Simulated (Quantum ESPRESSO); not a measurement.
ZrB:

```
Zr B
1.0
     0.00000    2.32500    2.32500
     2.32500    0.00000    2.32500
     2.32500    2.32500    0.00000
Zr B
1 1
Cartesian
  0.0000 0.0000 0.0000
  2.3250 2.3250 2.3250
```

```yaml
Program: Quantum ESPRESSO 7.5
Task: phonons
Functional: PBEsol
Potentials_or_basis: PseudoDojo 0.4 SR PBE stringent
Cutoff: 1034 eV
Density_cutoff: 4136 eV
k_mesh: 7 × 7 × 7
Occupations: cold, width 0.2 eV
Spin: no spin polarisation
Mixing_beta: 0.5
Most_SCF_iterations: 120
SCF_threshold: 4e-10 Ry
```

The cell and the atoms were relaxed first, to 14.39 Å³/atom (a = 3.439 Å, b = 3.439 Å, c = 3.439 Å, α = 60.00°, β = 60.00°, γ = 60.00°), and the response was taken there.

At U the frequencies are 175 185 193 427 457 502 cm⁻¹, at a pressure of 0.0 GPa.

How do the modes respond when the cell is scaled evenly, at fixed shape?

The highest mode has a Grüneisen parameter of 1.34 and moves by +4.0 cm⁻¹ per GPa. None of the listed modes softens on compression. The pressures give a bulk modulus of about 168 GPa.

Frequencies at 99 % and 101 % of the volume (pressures 1.8 and -1.6 GPa), ions relaxed:
```csv
mode,99 % (cm⁻¹),101 % (cm⁻¹),Grüneisen parameter
1,175.0,174.1,0.26
2,186.5,184.3,0.59
3,194.3,191.4,0.76
4,433.1,421.9,1.31
5,463.0,451.4,1.27
6,508.8,495.3,1.34
```

Modes are matched by their order; those that don't vary smoothly over the three volumes are left out.

Caveat: the k mesh is coarse; the mesh is thin for the phonons of a metal; the potentials were made for another functional, which shifts forces and pressure; the q point doesn't lie on the k mesh, which can shift a metal's frequencies strongly unless the mesh is converged.

Timing: the PBEsol phonon run behind this took 52 min (wall time) on one thread of Arm Neoverse V1. The host was shared, so the time is rough.
